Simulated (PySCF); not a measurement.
# C₄H₈BFO₂: a tour of settings, part 2 of 2

PySCF 2.14.0. Atoms count from 0. Earlier steps stand in the parts before.

## 5. Shielding tensors: SCAN/pcSseg-1

What the job is given:

```
{"job": {"kind": "nmr", "xc": "SCAN", "basis": "pcSseg-1", "pop": true, "scf": {"aux": "cc-pvdz-ri", "max_cycle": 58}}, "charge": 4, "multiplicity": 1}
C      2.211692    -0.134909    -0.182233
C      0.943569     0.600554     0.230494
C     -0.245085    -0.355415     0.310046
O     -0.576890    -0.871312    -0.969494
B     -1.874535    -0.620776    -1.227378
O     -2.501495     0.025310    -0.192407
C     -1.565918     0.319177     0.776800
F     -1.422642     1.685652     0.856906
H      3.034723     0.567277    -0.284953
H      2.483144    -0.880253     0.562163
H      2.056367    -0.636840    -1.133496
H      1.074576     1.071399     1.206377
H      0.712194     1.380502    -0.496546
H     -0.003674    -1.205528     0.960727
H     -2.420543    -0.938706    -2.198029
H     -1.913082     0.002812     1.769613
```

With the program's defaults for keys left out, this is: GIAO SCAN/pcSseg-1 NMR shielding, non-relativistic, gas phase.

What it wrote:

```text
final grid: 133040 points
cycle   1  E = -428.6485380342  dE =  4.446e+00  |g| = 1.529e+00  |ddm| = 3.461e+00
cycle   2  E = -421.4286397658  dE =  7.220e+00  |g| = 5.483e+00  |ddm| = 5.181e+00
cycle   3  E = -427.6224192063  dE = -6.194e+00  |g| = 2.080e+00  |ddm| = 4.339e+00
cycle   4  E = -426.8595967268  dE =  7.628e-01  |g| = 2.088e+00  |ddm| = 2.424e+00
cycle   5  E = -428.7613486399  dE = -1.902e+00  |g| = 1.414e+00  |ddm| = 2.013e+00
cycle   6  E = -429.1436400026  dE = -3.823e-01  |g| = 8.821e-01  |ddm| = 1.601e+00
cycle   7  E = -428.5502196127  dE =  5.934e-01  |g| = 1.227e+00  |ddm| = 1.879e+00
cycle   8  E = -429.2772112081  dE = -7.270e-01  |g| = 5.080e-01  |ddm| = 1.755e+00
cycle   9  E = -429.2176472098  dE =  5.956e-02  |g| = 6.373e-01  |ddm| = 1.619e+00
cycle  10  E = -429.2636500153  dE = -4.600e-02  |g| = 4.595e-01  |ddm| = 1.182e+00
[... 38 cycles left out ...]
cycle  49  E = -429.2403123167  dE = -5.748e-01  |g| = 5.229e-01  |ddm| = 1.107e+00
cycle  50  E = -428.9519152401  dE =  2.884e-01  |g| = 8.209e-01  |ddm| = 1.456e+00
cycle  51  E = -429.1181740465  dE = -1.663e-01  |g| = 6.945e-01  |ddm| = 3.766e-01
cycle  52  E = -428.9778763541  dE =  1.403e-01  |g| = 1.074e+00  |ddm| = 1.574e+00
cycle  53  E = -428.8522536317  dE =  1.256e-01  |g| = 8.857e-01  |ddm| = 1.630e+00
cycle  54  E = -428.8322153381  dE =  2.004e-02  |g| = 9.575e-01  |ddm| = 3.106e-01
cycle  55  E = -429.2042761709  dE = -3.721e-01  |g| = 7.044e-01  |ddm| = 1.485e+00
cycle  56  E = -428.9152017843  dE =  2.891e-01  |g| = 8.377e-01  |ddm| = 1.533e+00
cycle  57  E = -429.0353446841  dE = -1.201e-01  |g| = 7.544e-01  |ddm| = 2.841e-01
cycle  58  E = -427.4277671246  dE =  1.608e+00  |g| = 1.722e+00  |ddm| = 1.964e+00
SCF not converged, last energy = -427.4277671246
```

Run time: 2.7 min. Hardware: 1 thread of Arm Neoverse N1, shared host.

Why it failed: After 58 cycles the gradient is still 1.7e+00. Besides, the charge was set to +4 in this input. Cure: restore the charge. Numbers printed on the way are no properties of the molecule.

## 6. TDDFT and polarisability: WP04/6-31++G**

Settings changed since step 5:

```diff
@@ -1,2 +1,2 @@
-{"job": {"kind": "nmr", "xc": "SCAN", "basis": "pcSseg-1", "pop": true, "scf": {"aux": "cc-pvdz-ri", "max_cycle": 58}}, "charge": 4, "multiplicity": 1}
+{"job": {"kind": "uv", "xc": "WP04", "basis": "6-31++G**", "nstates": 6, "ntriplets": 5, "tda": false, "scf": {"diis": false, "max_cycle": 62}}, "charge": 0, "multiplicity": 1}
 C      2.211692    -0.134909    -0.182233
```

Level: TDDFT WP04/6-31++G**, vertical, gas phase, core orbitals frozen in the response.

What it wrote:

```text
final grid: 133040 points
cycle   1  E = -441.4602052840  dE =  1.146e+00  |g| = 1.307e+00  |ddm| = 4.657e+00
cycle   2  E = -440.8957765233  dE =  5.644e-01  |g| = 2.169e+00  |ddm| = 7.481e+00
cycle   3  E = -439.9293785476  dE =  9.664e-01  |g| = 3.140e+00  |ddm| = 8.713e+00
cycle   4  E = -431.3456645426  dE =  8.584e+00  |g| = 6.123e+00  |ddm| = 3.538e+01
cycle   5  E = -410.4369591336  dE =  2.091e+01  |g| = 8.601e+00  |ddm| = 3.880e+01
cycle   6  E = -353.7477576901  dE =  5.669e+01  |g| = 1.371e+01  |ddm| = 8.467e+02
cycle   7  E = -295.6644540588  dE =  5.808e+01  |g| = 1.402e+01  |ddm| = 7.807e+02
cycle   8  E = -198.8323320967  dE =  9.683e+01  |g| = 2.023e+01  |ddm| = 1.374e+02
cycle   9  E = -214.2029431798  dE = -1.537e+01  |g| = 1.486e+01  |ddm| = 9.048e+01
cycle  10  E = -97.7900138821  dE =  1.164e+02  |g| = 2.023e+01  |ddm| = 1.756e+02
[... 42 cycles left out ...]
cycle  53  E = -221.3452907147  dE = -1.250e+02  |g| = 1.467e+01  |ddm| = 1.864e+02
cycle  54  E = -96.3332214260  dE =  1.250e+02  |g| = 2.013e+01  |ddm| = 1.864e+02
cycle  55  E = -221.3452907147  dE = -1.250e+02  |g| = 1.467e+01  |ddm| = 1.864e+02
cycle  56  E = -96.3332214260  dE =  1.250e+02  |g| = 2.013e+01  |ddm| = 1.864e+02
cycle  57  E = -221.3452907147  dE = -1.250e+02  |g| = 1.467e+01  |ddm| = 1.864e+02
cycle  58  E = -96.3332214260  dE =  1.250e+02  |g| = 2.013e+01  |ddm| = 1.864e+02
cycle  59  E = -221.3452907147  dE = -1.250e+02  |g| = 1.467e+01  |ddm| = 1.864e+02
cycle  60  E = -96.3332214260  dE =  1.250e+02  |g| = 2.013e+01  |ddm| = 1.864e+02
cycle  61  E = -221.3452907147  dE = -1.250e+02  |g| = 1.467e+01  |ddm| = 1.864e+02
cycle  62  E = -96.3332214260  dE =  1.250e+02  |g| = 2.013e+01  |ddm| = 1.864e+02
SCF not converged, last energy = -96.3332214260
```

It took 1.9 min on 1 thread of Arm Neoverse N1, shared host; peak memory 0.73 GiB.

**What went wrong.** The SCF swings between two densities 125.01 Eh apart: plain iteration without DIIS overshoots. Cure: turn DIIS on. Numbers printed on the way are no properties of the molecule.

## 7. What came out

The summary covers parts 1 to 2.

```
                                                                  quantity                                            value
                                             lowest singlet (BP86/cc-pVDZ)                      7.15 eV (173 nm), f = 0.026
                                  brightest single state of those computed                      state 2, 7.49 eV, f = 0.051
                                                            lowest triplet                                          6.51 eV
potential on the surface of density 0.002 e/bohr³, 1st and 99th percentile                               -0.97 V and 1.12 V
                          largest coupling of the table (PBE0/aug-cc-pVDZ)                         1J(C,F) C6–F7, -203.7 Hz
                                             property runs in this session  5, of which 3 failed and 0 gave unsound results
```

In words: Single values in the summary come from the first sound run of each kind (BP86/cc-pVDZ; PBE0/aug-cc-pVDZ), which need not be the best level. The first singlet state (HOMO→LUMO 0.65, HOMO−1→LUMO 0.32) lies at 7.15 eV and is weak; of the 12 states computed, the strongest absorption comes from state 2 at 7.49 eV (the last state computed absorbs too, and its partners may lie past the list). The lowest triplet lies 0.64 eV below the lowest singlet (triplets in Tamm-Dancoff, singlets in full TDDFT). At BP86/cc-pVDZ, states above −ε(HOMO) (7.10 eV) lie where TDDFT describes them poorly and they hang on the basis; all those computed, the lowest too, are among them. The basis of BP86/cc-pVDZ has no diffuse functions, so Rydberg states are missing and the high states are unreliable. In the run at PBE0/aug-cc-pVDZ, the largest coupling of the table is C6–F7, -203.7 Hz, of which the Fermi-contact term gives -218.4 Hz. Couplings across rotatable bonds belong to this one conformer; where others are populated, the observed values are averages. Couplings from bases without tight functions are rough.
